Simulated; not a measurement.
# GdBi: the cost of one run

Method: DFT PBE+U (U_eff = 6 eV on Gd 4f), scalar-relativistic, plane waves, PAW.

1 further run of the same task is left out (it didn't finish).

## (1) The starting structure

Symmetry: F-43m, No. 216, cubic system. The conventional cell has a = 6.921 Å, b = 6.921 Å, c = 6.921 Å, α = 90.00°, β = 90.00°, γ = 90.00°. Gd (site symmetry -43m) has 4 Bi at 3.00 Å as nearest neighbours. Around Bi (site symmetry -43m) lie 4 Gd at 3.00 Å.

As a file:

```cif
data_structure
_symmetry_space_group_name_H-M 'P 1'
_symmetry_Int_Tables_number 1
_cell_length_a 4.8936
_cell_length_b 4.8936
_cell_length_c 4.8936
_cell_angle_alpha 60.000
_cell_angle_beta 60.000
_cell_angle_gamma 60.000
_cell_volume 82.87
loop_
_atom_site_label
_atom_site_type_symbol
_atom_site_fract_x
_atom_site_fract_y
_atom_site_fract_z
_atom_site_occupancy
Gd1 Gd 0.00000 0.00000 0.00000 1
Bi1 Bi 0.25000 0.25000 0.25000 1
```

Starting moments: Gd 7.00 μB.

## (2) Seeding the open shells on a coarse mesh

input.yaml

```yaml
crystal:
  lattice:
    - [0.0, 3.4603141974, 3.4603141974]
    - [3.4603141974, 0.0, 3.4603141974]
    - [3.4603141974, 3.4603141974, 0.0]
  atoms:
    - { symbol: Gd, position: [0.0, 0.0, 0.0], spin: 7.0 }
    - { symbol: Bi, position: [0.25, 0.25, 0.25] }
basis:
  ecutwfc: 420
  ecutrho_ratio: 4
kpoints:
  mp_grid: { grid: [4, 4, 4] }
hamiltonian:
  xc: pbe
  hubbard: { sites: [{ species: Gd, l: f, u_eff: 6.0 }] }
scf:
  occupations: { method: gaussian, width: 0.05 }
output:
  forces: true
  stress: true
  eigenvalues: true
  populations: true
  hubbard: { sites: [{ species: Gd, l: f }] }
magnetization:
  spin_polarized: true
```

Command:

```console
> dft run input.yaml --threads 2 --pin off --max-ram 2662MiB --backend cpu --events-out ev --progress --plain --runs-dir out
```

What time and memory should one allow on 2 threads of Intel Xeon Platinum 8488C (Sapphire Rapids), shared host?

About 4.1 s, with a peak of 0.49 GiB.
